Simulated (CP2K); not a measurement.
**triplet InClF2 at 3 levels**

Aim: a comparison of 3 runs (PM3, PM6, GFN1-xTB) of triplet InClF2. 

Program for the calculation: CP2K 2026.2.

5 further runs of the same task are left out: 3 that didn't finish, 2 set aside as unsound or not needed. Runs told in other sessions of the task aren't counted.

## Step 1: The molecule

InClF2: 4 atoms, total charge 0, spin state triplet. SMILES of the parent species: `[F][In]([F])[Cl]`. The shape is that of a PBE0-D4/def2-TZVP optimisation. That shape belongs to the parent species and isn't relaxed for this state.

Bond lengths: F1–In2 1.923 Å, In2–F3 1.923 Å, In2–Cl4 2.277 Å. Angles: F1–In2–F3 114.8°, F1–In2–Cl4 122.6°, F3–In2–Cl4 122.6°.

## Step 2: The energy at PM3 (run 1)

Contents of job.inp:

```
&GLOBAL
    PROJECT job
    RUN_TYPE ENERGY
    PRINT_LEVEL MEDIUM
&END

&FORCE_EVAL
    METHOD QS
    &DFT
        MULTIPLICITY 3
        UNRESTRICTED_KOHN_SHAM T
        &QS
            METHOD PM3
            EPS_DEFAULT 1.0E-10
            &SE
                &COULOMB
                    CUTOFF [angstrom] 50
                    RC_RANGE [angstrom] 0
                &END
                &EXCHANGE
                    CUTOFF [angstrom] 50
                    RC_RANGE [angstrom] 0
                &END
            &END
        &END
        &POISSON
            PERIODIC NONE
            POISSON_SOLVER ANALYTIC
        &END
        &SCF
            SCF_GUESS ATOMIC
            EPS_SCF 1.0E-07
            MAX_SCF 150
            ADDED_MOS 2
            &DIAGONALIZATION
                ALGORITHM STANDARD
            &END
            &MIXING
                METHOD DIRECT_P_MIXING
                ALPHA 0.4
            &END
        &END
        &PRINT
            &MOMENTS
                PERIODIC F
                REFERENCE COM
                MAX_MOMENT 1
            &END
            &MO ON
                ENERGIES T
                OCCUPATION_NUMBERS T
                NDIGITS 6
                &EACH
                    QS_SCF 0
                &END
                ADD_LAST NUMERIC
            &END
            &HIRSHFELD OFF
            &END
        &END
    &END
    &SUBSYS
        &CELL
            ABC 14.2 14.8 15.1
            PERIODIC NONE
        &END
        &COORD
            UNIT bohr
            F      1.1115369     1.1614257     3.3062648
            In     0.0882502    -0.0765339     0.0474321
            F      1.5713073    -3.2516517    -0.9110370
            Cl    -2.6662146     2.0528095    -2.4808325
        &END
        &TOPOLOGY
            &CENTER_COORDINATES
            &END
        &END
    &END
&END
```

On the command line:

```sh
OMP_NUM_THREADS=1 cp2k.psmp job.inp > job.out
```

Output:

```text
CP2K| version string:                                       CP2K version 2026.2
[...]
 GLOBAL| Method name                                                        CP2K
[...]
 GLOBAL| Run type                                                         ENERGY
[...]
                             - Atoms:                                          4
[...]
                             - Spherical basis functions:                     16
[...]
 Number of electrons:                                                         13
[...]
     1 P_Mix/Diag. 0.40E+00    0.0     0.62372017       -43.8193590310 -4.38E+01
[...]
    22 DIIS/Diag.  0.60E-07    0.0     0.00000010       -45.9539288864  7.11E-14
  *** SCF run converged in    22 steps ***
  Core-core repulsion energy [eV]:                            918.70625922044076
  Core Hamiltonian energy [eV]:                             -2090.37533619642136
  Two-electron integral energy [eV]:                         -157.60184333756595
  Electronic energy [eV]:                                   -2169.17625786520466
  Total energy [eV]:                                        -1250.46999864476379
  Atomic reference energy [eV]:                              1247.61487185727265
  Heat of formation [kcal/mol]:                               -65.84079306562529
[...]
 SE_DIPOLE| Moment [Debye]          3.39157293      -2.62182871       3.11316048
 SE_DIPOLE| Derivative [a.u.]       0.00000000       0.00000000       0.00000000
 ENERGY| Total FORCE_EVAL ( QS ) energy [hartree]            -45.953928886401570
[...]
```

Wall time 0.3 s (1 thread of Arm Neoverse V1, shared host).

## Step 3: The energy at PM6 (run 2)

Contents of mol.inp:

```
&GLOBAL
   PROJECT mol
   RUN_TYPE ENERGY
   PRINT_LEVEL MEDIUM
&END
&FORCE_EVAL
   METHOD QS
   &DFT
      CHARGE 0
      MULTIPLICITY 3
      UKS T
      # Quickstep
      &QS
         METHOD PM6
         EPS_DEFAULT 1.0E-10
         &SE
            &COULOMB
               CUTOFF [angstrom] 50
               RC_RANGE [angstrom] 0
            &END
            &EXCHANGE
               CUTOFF [angstrom] 50
               RC_RANGE [angstrom] 0
            &END
         &END
      &END
      # cluster boundary conditions
      &POISSON
         PERIODIC NONE
         POISSON_SOLVER ANALYTIC
      &END
      # self-consistent field
      &SCF
         SCF_GUESS ATOMIC
         EPS_SCF 1.0E-06
         MAX_SCF 150
         ADDED_MOS 4
         &DIAGONALIZATION
            ALGORITHM STANDARD
         &END
         &MIXING
            METHOD DIRECT_P_MIXING
            ALPHA 0.4
         &END
      &END
      # extra output
      &PRINT
         &MOMENTS
            PERIODIC F
            REFERENCE COM
            MAX_MOMENT 1
         &END
         &MO ON
            ENERGIES T
            OCCUPATION_NUMBERS T
            NDIGITS 6
            &EACH
               QS_SCF 0
            &END
            ADD_LAST NUMERIC
         &END
         &HIRSHFELD OFF
         &END
      &END
   &END
   # structure
   &SUBSYS
      # vacuum box
      &CELL
         ABC [angstrom] 10.2 10.8 11.1
         PERIODIC NONE
      &END
      &COORD
         F      0.588200     0.614600     1.749600
         In     0.046700    -0.040500     0.025100
         F      0.831500    -1.720700    -0.482100
         Cl    -1.410900     1.086300    -1.312800
      &END
      &TOPOLOGY
         &CENTER_COORDINATES
         &END
      &END
   &END
&END
```

On the command line:

```sh
OMP_NUM_THREADS=1 cp2k.psmp -i mol.inp -o mol.out
```

Output:

```text
CP2K| version string:                                       CP2K version 2026.2
[...]
 GLOBAL| Method name                                                        CP2K
[...]
 GLOBAL| Run type                                                         ENERGY
[...]
                             - Atoms:                                          4
[...]
                             - Spherical basis functions:                     21
[...]
 Number of electrons:                                                         13
[...]
     1 P_Mix/Diag. 0.40E+00    0.0     0.62486815       -43.7758689633 -4.38E+01
[...]
    18 DIIS/Diag.  0.32E-06    0.0     0.00000029       -45.9555555255 -1.58E-11
  *** SCF run converged in    18 steps ***
  Core-core repulsion energy [eV]:                            951.42695240920273
  Core Hamiltonian energy [eV]:                             -2095.19242870000380
  Two-electron integral energy [eV]:                         -213.49757090717222
  Electronic energy [eV]:                                   -2201.94121415358995
  Total energy [eV]:                                        -1250.51426174438711
  Atomic reference energy [eV]:                              1247.24153785727322
  Heat of formation [kcal/mol]:                               -75.47081171892677
[...]
 SE_DIPOLE| Moment [Debye]          3.26981317      -2.52750007       3.00123285
 SE_DIPOLE| Derivative [a.u.]       0.00000000       0.00000000       0.00000000
 ENERGY| Total FORCE_EVAL ( QS ) energy [hartree]            -45.955555525452958
[...]
```

Run time: 0.3 s. Hardware: 1 thread of Arm Neoverse V1, shared host.

## Step 4: The energy at GFN1-xTB (run 3)

Contents of molecule.xyz:

```xyz
4

F      0.588200     0.614600     1.749600
In     0.046700    -0.040500     0.025100
F      0.831500    -1.720700    -0.482100
Cl    -1.410900     1.086300    -1.312800
```

Contents of run.inp:

```
&GLOBAL
 PROJECT run
 RUN_TYPE ENERGY
 PRINT_LEVEL MEDIUM
&END GLOBAL

&FORCE_EVAL
 METHOD QS
 &DFT
  MULTIPLICITY 3
  UKS T
  &QS
   METHOD XTB
   EPS_DEFAULT 1.0E-10
   &XTB
    GFN_TYPE 1
    CHECK_ATOMIC_CHARGES F
   &END XTB
  &END QS
  &POISSON
   PERIODIC NONE
   POISSON_SOLVER ANALYTIC
  &END POISSON
  &SCF
   SCF_GUESS ATOMIC
   EPS_SCF 1.0E-06
   MAX_SCF 40
   &OT
    MINIMIZER CG
    PRECONDITIONER FULL_SINGLE_INVERSE
   &END OT
   &OUTER_SCF
    EPS_SCF 1.0E-06
    MAX_SCF 10
   &END OUTER_SCF
  &END SCF
  &PRINT
   &MOMENTS
    PERIODIC F
    REFERENCE COM
    MAX_MOMENT 1
   &END MOMENTS
   &MO_CUBES
    NLUMO 3
    NHOMO -1
    WRITE_CUBE F
   &END MO_CUBES
   &HIRSHFELD OFF
   &END HIRSHFELD
  &END PRINT
 &END DFT
 &SUBSYS
  &CELL
   ABC 12.2 12.8 13.1
   PERIODIC NONE
  &END CELL
  &TOPOLOGY
   COORD_FILE_NAME molecule.xyz
   COORD_FILE_FORMAT XYZ
   &CENTER_COORDINATES
   &END CENTER_COORDINATES
  &END TOPOLOGY
 &END SUBSYS
&END FORCE_EVAL
```

On the command line:

```sh
OMP_NUM_THREADS=1 cp2k.psmp run.inp > run.out
```

Output:

```text
CP2K| version string:                                       CP2K version 2026.2
[...]
 GLOBAL| Method name                                                        CP2K
[...]
 GLOBAL| Run type                                                         ENERGY
[...]
                             - Atoms:                                          4
[...]
                             - Spherical basis functions:                     26
[...]
 Number of electrons:                                                         13
[...]
     1 OT CG       0.80E-01    0.0     0.04035687       -15.7720766648 -1.58E+01
[...]
    38 OT CG       0.27E+00    0.0     0.00000066       -15.9598424553 -1.24E-10
  *** SCF run converged in    38 steps ***
[...]
 TB_DIPOLE| Moment [Debye]         -2.34255219       1.81063768      -2.15004198
 TB_DIPOLE| Derivative [a.u.]       0.00000000       0.00000000       0.00000000
[...]
 ENERGY| Total FORCE_EVAL ( QS ) energy [hartree]            -15.959842455275600
[...]
```

Run time: 1.9 s. Hardware: 1 thread of Arm Neoverse V1, shared host.

## Step 5: Overview of the runs

```csv
run,level,SCF convergence threshold,cell,energy (Eh),dipole moment (D),HOMO energy (eV),LUMO energy (eV),wall time
1,PM3,1e-07,"(14.2, 14.8, 15.1)",-45.953929,5.30,-9.35,-4.27,0.3 s
2,PM6,1e-06,"(10.2, 10.8, 11.1)",-45.955556,5.11,-9.51,-5.11,0.3 s
3,GFN1-xTB,1e-06,"(12.2, 12.8, 13.1)",-15.959842,3.66,-8.78,–,1.9 s
```

## Step 6: Outcome

| quantity | value |
| --- | --- |
| run 3: total energy | -15.95984 Eh |
| run 3: dipole moment (from atomic charges alone) | 3.66 D |
| run 3: HOMO energy (highest over α and β) | -8.78 eV |
| run 3: dispersion energy | -2.26 kJ/mol |

**Reading.** The dipole moment (its size) runs from 3.66 D (GFN1-xTB) to 5.30 D (PM3). Some of these are taken from atomic charges alone. Force-field and semi-empirical energies have zeros of their own, so their totals don't compare. All runs together took 2.5 s, the longest 1.9 s.
